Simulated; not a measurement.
# MoH+ (quintet): inputs that go wrong

2 inputs are run for MoH+ (quintet) as typed; the log has to tell whether the result can be used and what must change.

The runs use an electronic-structure code, Gaussian basis; the settings change from run to run.

17 further runs of the same task are left out: 7 for a known fault of the program, 3 that didn't finish, 7 set aside as unsound or not needed. Runs told in other sessions of the task aren't counted.

### Step 1. The geometry

The geometry is a PBE0/def2-TZVP stationary point (not a proven minimum) of the parent state, kept for this charge and spin. No spin-orbit coupling is included. Elements past krypton take def2 core potentials.

2 atoms, charge 1, spin multiplicity 5.

Atoms are counted from 1 here; the program's logs count them from 0.

Bond lengths: Mo1–H2 1.657 Å.

Coordinates:

```tsv
atom	x (Å)	y (Å)	z (Å)
Mo1	0.0000	0.0000	0.0000
H2	0.0000	0.0000	1.6574
```

### Step 2. Attempt 1

Contents of in.yaml:

```yaml
crystal:
  periodic: [false, false, false]
  atoms:
    - {symbol: Mo, position_ang: [0.000000, 0.000000, 0.000000]}
    - {symbol: H, position_ang: [0.000000, 0.000000, 1.657400]}
basis:
  gaussian: {orbitals: def2-SVPD}
total_charge: 1
magnetization: {spin_polarized: false, initial_magnetization: 4}
hamiltonian: {xc: pbe0}
correlation: {active_space: {window: {electrons: 6, orbitals: 6}}}
```

Command:

```sh
dft run in.yaml --threads 1 --pin off --events-out ev --progress --plain --max-ram 2393MiB
```

Log:

```text
Error: invalid value for `correlation.active_space`: it starts from restricted Hartree–Fock orbitals; set hamiltonian.xc: hf without magnetization.spin_polarized
```

Run time: 0.03 s. Hardware: 1 thread of Arm Neoverse V1, shared host.

Diagnosis: The run was refused. An active space is asked on a functional's orbitals. Fix: start from Hartree-Fock.

### Step 3. Attempt 2

Contents of in.yaml:

```yaml
crystal:
  periodic: [false, false, false]
  atoms:
    - {symbol: Mo, position_ang: [0.000000, 0.000000, 0.000000]}
    - {symbol: H, position_ang: [0.000000, 0.000000, 1.657400]}
basis:
  gaussian: {orbitals: def2-SVP}
total_charge: 1
magnetization: {spin_polarized: false, initial_magnetization: 4}
correlation: {active_space: {window: {electrons: 6, orbitals: 6}, places: [1, 2]}}
```

Launched as before.

Log:

```text
Error: invalid value for `correlation.active_space`: name one of window, places and ras
```

Wall time 0.03 s (1 thread of Arm Neoverse V1, shared host).

Diagnosis: The run was refused. The active space is defined twice. Cure: keep one definition.

### Step 4. Summary

```tsv
attempt	level	ended	cause	time
1	CASSCF(6,6)/def2-SVPD	refused	an active space is asked on a functional's orbitals	0.03 s
2	CASSCF(6,6)/def2-SVP	refused	the active space is defined twice	0.03 s
```

2 refused.
